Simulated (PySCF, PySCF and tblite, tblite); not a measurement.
# C₄H₁₃BN₂: a path driven as rotation about a bond, and NMR exchange, part 2 of 2

PySCF and tblite. Atoms count from 0.

## 8. Shieldings, saddle of leg 1: PBE0/pcSseg-1

Job settings and geometry (Å):

```
{"job": {"kind": "nmr", "xc": "PBE0", "basis": "pcSseg-1", "pop": false}, "charge": 0, "multiplicity": 1}
C     -1.894208     1.083659    -0.269147
C     -1.145165     0.231185     0.755107
N     -0.361422    -0.827825     0.147617
C     -1.156494    -1.909724    -0.386532
B      1.019205    -0.788036     0.091382
N      1.722905     0.371189     0.687510
C      2.487097     1.193542    -0.232865
H     -1.195665     1.470545    -1.006728
H     -2.372672     1.921691     0.231130
H     -2.662415     0.509779    -0.782248
H     -0.442237     0.862127     1.300667
H     -1.861057    -0.207033     1.461989
H     -0.503018    -2.705534    -0.735060
H     -1.820824    -2.310909     0.385514
H     -1.770607    -1.574207    -1.226662
H      1.598523    -1.677123    -0.432863
H      2.326034     0.082276     1.449688
H      3.302578     0.655518    -0.742696
H      1.811774     1.576599    -0.998199
H      2.917669     2.042280     0.302395
```

The program printed:

```text
coarse grid: 15616 points
cycle   1  E = -294.1575533694  dE =  5.899e-01  |g| = 4.599e-01  |ddm| = 3.656e+00
cycle   2  E = -294.1442572691  dE =  1.330e-02  |g| = 5.369e-01  |ddm| = 1.133e+00
cycle   3  E = -294.2118019765  dE = -6.754e-02  |g| = 6.714e-02  |ddm| = 6.783e-01
cycle   4  E = -294.2126022068  dE = -8.002e-04  |g| = 2.418e-02  |ddm| = 6.448e-02
cycle   5  E = -294.2127227804  dE = -1.206e-04  |g| = 5.957e-03  |ddm| = 1.937e-02
cycle   6  E = -294.2127293047  dE = -6.524e-06  |g| = 2.227e-03  |ddm| = 5.656e-03
final grid: 147864 points
cycle   7  E = -294.2491627286  dE = -4.457e-05  |g| = 9.672e-03  |ddm| = 2.850e-02
cycle   8  E = -294.2491536911  dE =  9.037e-06  |g| = 1.170e-02  |ddm| = 1.971e-02
cycle   9  E = -294.2491852150  dE = -3.152e-05  |g| = 9.749e-04  |ddm| = 1.074e-02
cycle  10  E = -294.2491854090  dE = -1.940e-07  |g| = 2.637e-04  |ddm| = 9.709e-04
cycle  11  E = -294.2491854227  dE = -1.363e-08  |g| = 9.838e-05  |ddm| = 2.502e-04
cycle  12  E = -294.2491854247  dE = -2.041e-09  |g| = 2.751e-05  |ddm| = 8.142e-05
cycle  13  E = -294.2491854248  dE = -1.485e-10  |g| = 7.038e-06  |ddm| = 2.765e-05
converged SCF energy = -294.2491854248

GIAO shielding tensors (ppm)
atom      isotropic    diamagn.    paramagn.     s11        s22        s33       span
  0 C      169.226     248.788     -79.561    145.900    174.585    187.194     41.294
  1 C      140.679     246.886    -106.207    115.549    137.649    168.838     53.289
  2 N      116.019     326.681    -210.662    -27.416    168.276    207.197    234.613
  3 C      146.621     244.933     -98.312    119.566    135.694    184.604     65.038
  4 B       65.723     199.064    -133.341     36.957     67.872     92.339     55.381
  5 N      231.484     320.202     -88.718    187.412    221.037    286.005     98.593
  6 C      153.415     243.311     -89.896    130.359    145.020    184.864     54.505
  7 H       31.031      31.886      -0.855     26.946     30.026     36.121      9.175
  8 H       30.636      29.382       1.253     26.743     27.494     37.671     10.928
  9 H       30.040      30.524      -0.483     25.323     29.528     35.270      9.947
 10 H       26.181      32.223      -6.041     20.678     27.039     30.828     10.150
 11 H       29.403      31.470      -2.067     24.786     28.519     34.903     10.118
 12 H       28.361      29.862      -1.502     24.272     27.472     33.337      9.065
 13 H       29.186      29.107       0.079     25.341     26.634     35.584     10.244
 14 H       28.521      30.242      -1.721     23.850     27.521     34.193     10.344
 15 H       26.892      33.397      -6.505     24.433     27.777     28.466      4.033
 16 H       32.441      32.886      -0.445     23.611     30.776     42.937     19.326
 17 H       28.804      27.949       0.854     24.013     26.561     35.837     11.823
 18 H       29.562      30.842      -1.280     24.517     29.121     35.047     10.530
 19 H       28.770      28.149       0.621     24.415     26.662     35.232     10.817
```

Run time: 37 s. Hardware: 1 thread of Arm Neoverse N1, shared host; peak memory 0.86 GiB.

This run: HOMO -6.04 eV, LUMO 0.65 eV; dipole 0.78 D.

## 9. Shieldings, end: PBE0/pcSseg-1

Job settings and geometry (Å):

```
{"job": {"kind": "nmr", "xc": "PBE0", "basis": "pcSseg-1", "pop": false}, "charge": 0, "multiplicity": 1}
C     -1.597857     1.109960    -0.787540
C     -1.003904     0.361499     0.411001
N     -0.319252    -0.858188     0.044041
C     -1.232491    -1.957609    -0.171145
B      1.067009    -1.026683    -0.136931
N      2.073749    -0.043063    -0.105418
C      2.059312     1.396676     0.023144
H     -0.827201     1.300294    -1.531056
H     -2.019980     2.058941    -0.464757
H     -2.385931     0.526583    -1.257142
H     -0.306056     1.011615     0.937454
H     -1.815956     0.116061     1.109582
H     -0.674802    -2.869224    -0.365201
H     -1.862314    -2.114281     0.712581
H     -1.890759    -1.771094    -1.026819
H      1.450932    -2.122517    -0.334250
H      3.016424    -0.396655    -0.130583
H      2.930437     1.822869    -0.480428
H      1.169600     1.815197    -0.442545
H      2.089870     1.719993     1.072429
```

The program printed:

```text
coarse grid: 15616 points
cycle   1  E = -294.1761438750  dE =  6.184e-01  |g| = 4.459e-01  |ddm| = 3.654e+00
cycle   2  E = -294.1707758130  dE =  5.368e-03  |g| = 4.928e-01  |ddm| = 8.956e-01
cycle   3  E = -294.2288399122  dE = -5.806e-02  |g| = 6.746e-02  |ddm| = 4.867e-01
cycle   4  E = -294.2296634515  dE = -8.235e-04  |g| = 2.351e-02  |ddm| = 5.335e-02
cycle   5  E = -294.2297790689  dE = -1.156e-04  |g| = 4.833e-03  |ddm| = 1.690e-02
cycle   6  E = -294.2297837123  dE = -4.643e-06  |g| = 1.460e-03  |ddm| = 4.480e-03
final grid: 147864 points
cycle   7  E = -294.2672292910  dE = -5.311e-05  |g| = 1.027e-02  |ddm| = 3.095e-02
cycle   8  E = -294.2672190012  dE =  1.029e-05  |g| = 1.237e-02  |ddm| = 1.744e-02
cycle   9  E = -294.2672551558  dE = -3.615e-05  |g| = 1.040e-03  |ddm| = 9.308e-03
cycle  10  E = -294.2672553737  dE = -2.179e-07  |g| = 2.927e-04  |ddm| = 7.877e-04
cycle  11  E = -294.2672553902  dE = -1.643e-08  |g| = 8.630e-05  |ddm| = 2.395e-04
cycle  12  E = -294.2672553917  dE = -1.508e-09  |g| = 3.504e-05  |ddm| = 8.587e-05
cycle  13  E = -294.2672553919  dE = -2.409e-10  |g| = 7.523e-06  |ddm| = 2.645e-05
converged SCF energy = -294.2672553919

GIAO shielding tensors (ppm)
atom      isotropic    diamagn.    paramagn.     s11        s22        s33       span
  0 C      169.542     249.010     -79.468    146.240    175.564    186.822     40.582
  1 C      138.673     246.953    -108.280    114.714    131.868    169.437     54.722
  2 N      173.717     326.156    -152.438     87.460    209.513    224.179    136.719
  3 C      142.541     244.131    -101.590    109.711    132.212    185.700     75.989
  4 B       77.886     198.845    -120.959     45.465     87.229    100.963     55.498
  5 N      193.833     319.969    -126.136    145.580    212.077    223.844     78.264
  6 C      154.049     246.201     -92.152    133.286    145.958    182.904     49.618
  7 H       30.767      31.695      -0.927     26.889     29.904     35.508      8.619
  8 H       30.841      29.694       1.147     27.007     27.523     37.992     10.985
  9 H       29.897      30.508      -0.610     25.152     29.440     35.100      9.948
 10 H       27.814      34.143      -6.329     23.812     27.905     31.726      7.914
 11 H       29.095      32.028      -2.934     24.768     28.561     33.955      9.187
 12 H       28.605      29.783      -1.178     24.519     27.441     33.854      9.336
 13 H       29.239      29.362      -0.123     25.195     26.788     35.733     10.538
 14 H       28.579      29.848      -1.270     23.771     27.331     34.633     10.862
 15 H       28.013      33.334      -5.322     24.722     29.303     30.014      5.292
 16 H       29.457      31.587      -2.129     20.964     29.264     38.143     17.178
 17 H       28.980      28.238       0.742     24.416     27.093     35.431     11.015
 18 H       28.505      32.212      -3.706     23.651     29.658     32.207      8.556
 19 H       28.500      29.801      -1.301     24.521     26.025     34.954     10.433
```

It took 37 s on 1 thread of Arm Neoverse N1, shared host; peak memory 0.86 GiB.

In short: HOMO -5.96 eV, LUMO 1.44 eV; dipole 1.20 D.

## 10. Single-point energy: PBE0/pcSseg-1

Job settings and geometry (Å):

```
{"job": {"kind": "sp", "xc": "PBE0", "basis": "pcSseg-1", "pop": false}, "charge": 0, "multiplicity": 1}
C     -1.997495     1.053525    -0.337817
C     -1.332984     0.182596     0.731175
N     -0.438532    -0.812088     0.169457
C     -1.144702    -1.931364    -0.416150
B      0.948012    -0.700762     0.140811
N      1.708617     0.387133     0.764364
C      1.761658     0.577706     2.195713
H     -1.238088     1.512382    -0.966974
H     -2.581122     1.838580     0.136935
H     -2.662485     0.468977    -0.968666
H     -0.758939     0.825751     1.395970
H     -2.106941    -0.319159     1.326089
H     -0.428808    -2.662163    -0.781760
H     -1.786403    -2.409453     0.331067
H     -1.771870    -1.611783    -1.252667
H      1.544645    -1.546221    -0.426132
H      1.699966     1.268906     0.273116
H      0.936615     1.175942     2.619587
H      1.746613    -0.398659     2.677869
H      2.698008     1.076988     2.465596
```

The program printed:

```text
coarse grid: 15616 points
cycle   1  E = -294.1501673668  dE =  5.977e-01  |g| = 4.643e-01  |ddm| = 3.668e+00
cycle   2  E = -294.1393522010  dE =  1.082e-02  |g| = 5.318e-01  |ddm| = 1.149e+00
cycle   3  E = -294.2053072652  dE = -6.596e-02  |g| = 6.403e-02  |ddm| = 6.678e-01
cycle   4  E = -294.2060305924  dE = -7.233e-04  |g| = 2.282e-02  |ddm| = 6.309e-02
cycle   5  E = -294.2061416521  dE = -1.111e-04  |g| = 5.170e-03  |ddm| = 2.083e-02
cycle   6  E = -294.2061469470  dE = -5.295e-06  |g| = 1.871e-03  |ddm| = 5.361e-03
final grid: 147864 points
cycle   7  E = -294.2426073520  dE = -4.529e-05  |g| = 1.049e-02  |ddm| = 3.225e-02
cycle   8  E = -294.2425918819  dE =  1.547e-05  |g| = 1.337e-02  |ddm| = 2.044e-02
cycle   9  E = -294.2426343837  dE = -4.250e-05  |g| = 1.642e-03  |ddm| = 1.099e-02
cycle  10  E = -294.2426349467  dE = -5.630e-07  |g| = 3.138e-04  |ddm| = 1.203e-03
cycle  11  E = -294.2426349653  dE = -1.855e-08  |g| = 1.009e-04  |ddm| = 3.315e-04
cycle  12  E = -294.2426349673  dE = -2.021e-09  |g| = 2.803e-05  |ddm| = 8.725e-05
cycle  13  E = -294.2426349674  dE = -1.635e-10  |g| = 7.219e-06  |ddm| = 3.708e-05
converged SCF energy = -294.2426349674
```

It took 19 s on 1 thread of Arm Neoverse N1, shared host; peak memory 0.64 GiB.

Key values: HOMO -5.83 eV, LUMO 0.53 eV; dipole 2.39 D.

## 11. Barriers, rates and exchange

Job settings and geometry (Å):

```
{"job": {"smiles": "CCN(C)BNC", "charge": 0, "mult": 1, "motion": "rotation", "what": "aminoborane", "atoms": [4, 5], "drives": [{"terms": [["t", [2, 4, 5, 6], 0.25], ["t", [2, 4, 5, 16], 0.25], ["t", [15, 4, 5, 6], 0.25], ["t", [15, 4, 5, 16], 0.25]], "by": 180, "n": 12}], "flip": [4, 5], "study": "path", "level": {"kind": "nmr", "xc": "PBE0", "basis": "pcSseg-1"}, "fields": [270, 300, 900], "first": 1, "seed": 974, "kind": "path"}, "charge": 0, "multiplicity": 1}
C     -2.020080     1.063939    -0.266761
C     -1.273803     0.118757     0.680294
N     -0.413060    -0.812995    -0.014294
C     -1.088683    -2.019690    -0.425552
B      0.925512    -0.543223    -0.362563
N      1.550182     0.675803    -0.063300
C      2.923875     1.022273    -0.324472
H     -1.308804     1.612093    -0.879607
H     -2.620086     1.772107     0.300165
H     -2.679226     0.503992    -0.925671
H     -0.670399     0.709706     1.375450
H     -2.003344    -0.443879     1.276125
H     -0.383484    -2.683416    -0.918163
H     -1.513762    -2.541763     0.440259
H     -1.905041    -1.805347    -1.125019
H      1.547799    -1.368900    -0.918302
H      1.051205     1.419360     0.399687
H      3.415025     0.188805    -0.821726
H      2.995361     1.903780    -0.972128
H      3.465664     1.239275     0.603577
```

The program printed:

```text
stationary points (kcal/mol above the start)
  n  kind          group   xTB      DFT    lowest mode
  0  minimum      C1       0.00     0.00      64.9
  1  saddle       C1      13.74    14.40    -149.9
  2  saddle       C1      16.42    18.37    -332.5
  3  minimum      C1       3.38     2.81      60.6

GFN2-xTB energies: T/K, barrier G, reaction G (kcal/mol), k forward, k back (1/s)
 150.00    13.23     3.76   1.68e-07     0.0505
 200.00    13.33     3.81     0.0113        163
 250.00    13.46     3.86       9.05   2.14e+04
 298.15    13.60     3.91        694   5.09e+05
 350.00    13.76     3.97   1.99e+04   5.96e+06
 400.00    13.93     4.02   2.27e+05   3.57e+07
 500.00    14.29     4.13   7.13e+06   4.55e+08

PBE0/pcSseg-1 + D3(BJ) energies: T/K, barrier G, reaction G (kcal/mol), k forward, k back (1/s)
 150.00    13.88     3.20   1.85e-08   0.000837
 200.00    13.99     3.24    0.00214        7.5
 250.00    14.12     3.29       2.37    1.8e+03
 298.15    14.26     3.35        221   6.25e+04
 350.00    14.42     3.40    7.3e+03    9.7e+05
 400.00    14.59     3.46   9.11e+04   7.04e+06
 500.00    14.95     3.56   3.21e+06   1.16e+08
```

Barriers by level (kcal/mol; entropies in cal/(mol K)). Zero-point and thermal terms come from xTB in every row. ΔG‡ leaves symmetry out; the rate counts one path and all 2 saddles; effective ΔG‡, where given, is the barrier that would give that rate by Eyring's equation alone:

| level | ΔE‡ | with zero-point | ΔH‡ | ΔS‡ | ΔG‡ (298 K) | ΔE of reaction | k at 298 K (1/s) | effective ΔG‡ |
| --- | --- | --- | --- | --- | --- | --- | --- | --- |
| GFN2-xTB | 13.74 | 13.08 | 12.62 | -3.3 | 13.60 | 3.38 | 6.9e+02 | 13.58 |
| PBE0/pcSseg-1 + D3(BJ) | 14.40 | 13.74 | 13.28 | -3.3 | 14.26 | 2.81 | 2.2e+02 | 14.26 |

Sites that the driver pairs across this motion, and where their lines would merge (no couplings; faster rotations or exchange between molecules can average them sooner):

| nucleus | sites: shielding (ppm) | proton frequency (MHz) | spread (Hz) | coalescence (K) | lines at 298 K |
| --- | --- | --- | --- | --- | --- |
| 13C | C6: 150.8; C6 (end): 154.0 | 900 | 729 | not given | – |
| 1H | H10: 28.56; H10 (end): 27.81 | 900 | 670 | not given | – |
| 13C | C0: 172.1; C0 (end): 169.5 | 900 | 570 | not given | – |
| 15N | N5: 188.9; N5 (end): 193.8 | 900 | 452 | not given | – |
| 11B | B4: 76.6; B4 (end): 77.9 | 900 | 368 | not given | – |
| 15N | N2: 177.6; N2 (end): 173.7 | 900 | 350 | not given | – |
| 13C | C1: 139.9; C1 (end): 138.7 | 900 | 286 | not given | – |
| 13C | C3: 143.8; C3 (end): 142.5 | 900 | 274 | not given | – |

A dash: the driver gave no coalescence for this row (it judged the minor form too scarce).

Rows that set an atom against itself at the end compare its shielding in the two forms.

## 12. Summary of results

The summary covers parts 1 to 2.

```
                        quantity                               value
barrier (PBE0/pcSseg-1 + D3(BJ))  ΔE‡ 14.4, ΔG‡(298 K) 14.3 kcal/mol
              barrier (GFN2-xTB)                   ΔE‡ 13.7 kcal/mol
                   rate at 298 K                         2.2e+02 s⁻¹
                 end of the path         2.8 kcal/mol from the start
```

In words: The barrier is 14.4 kcal/mol at the DFT level (xTB: 13.7); with thermal terms and the count of paths the DFT value gives a rate of 2.2e+02 s⁻¹ at 298 K. An error of 1.4 kcal/mol changes that rate tenfold.
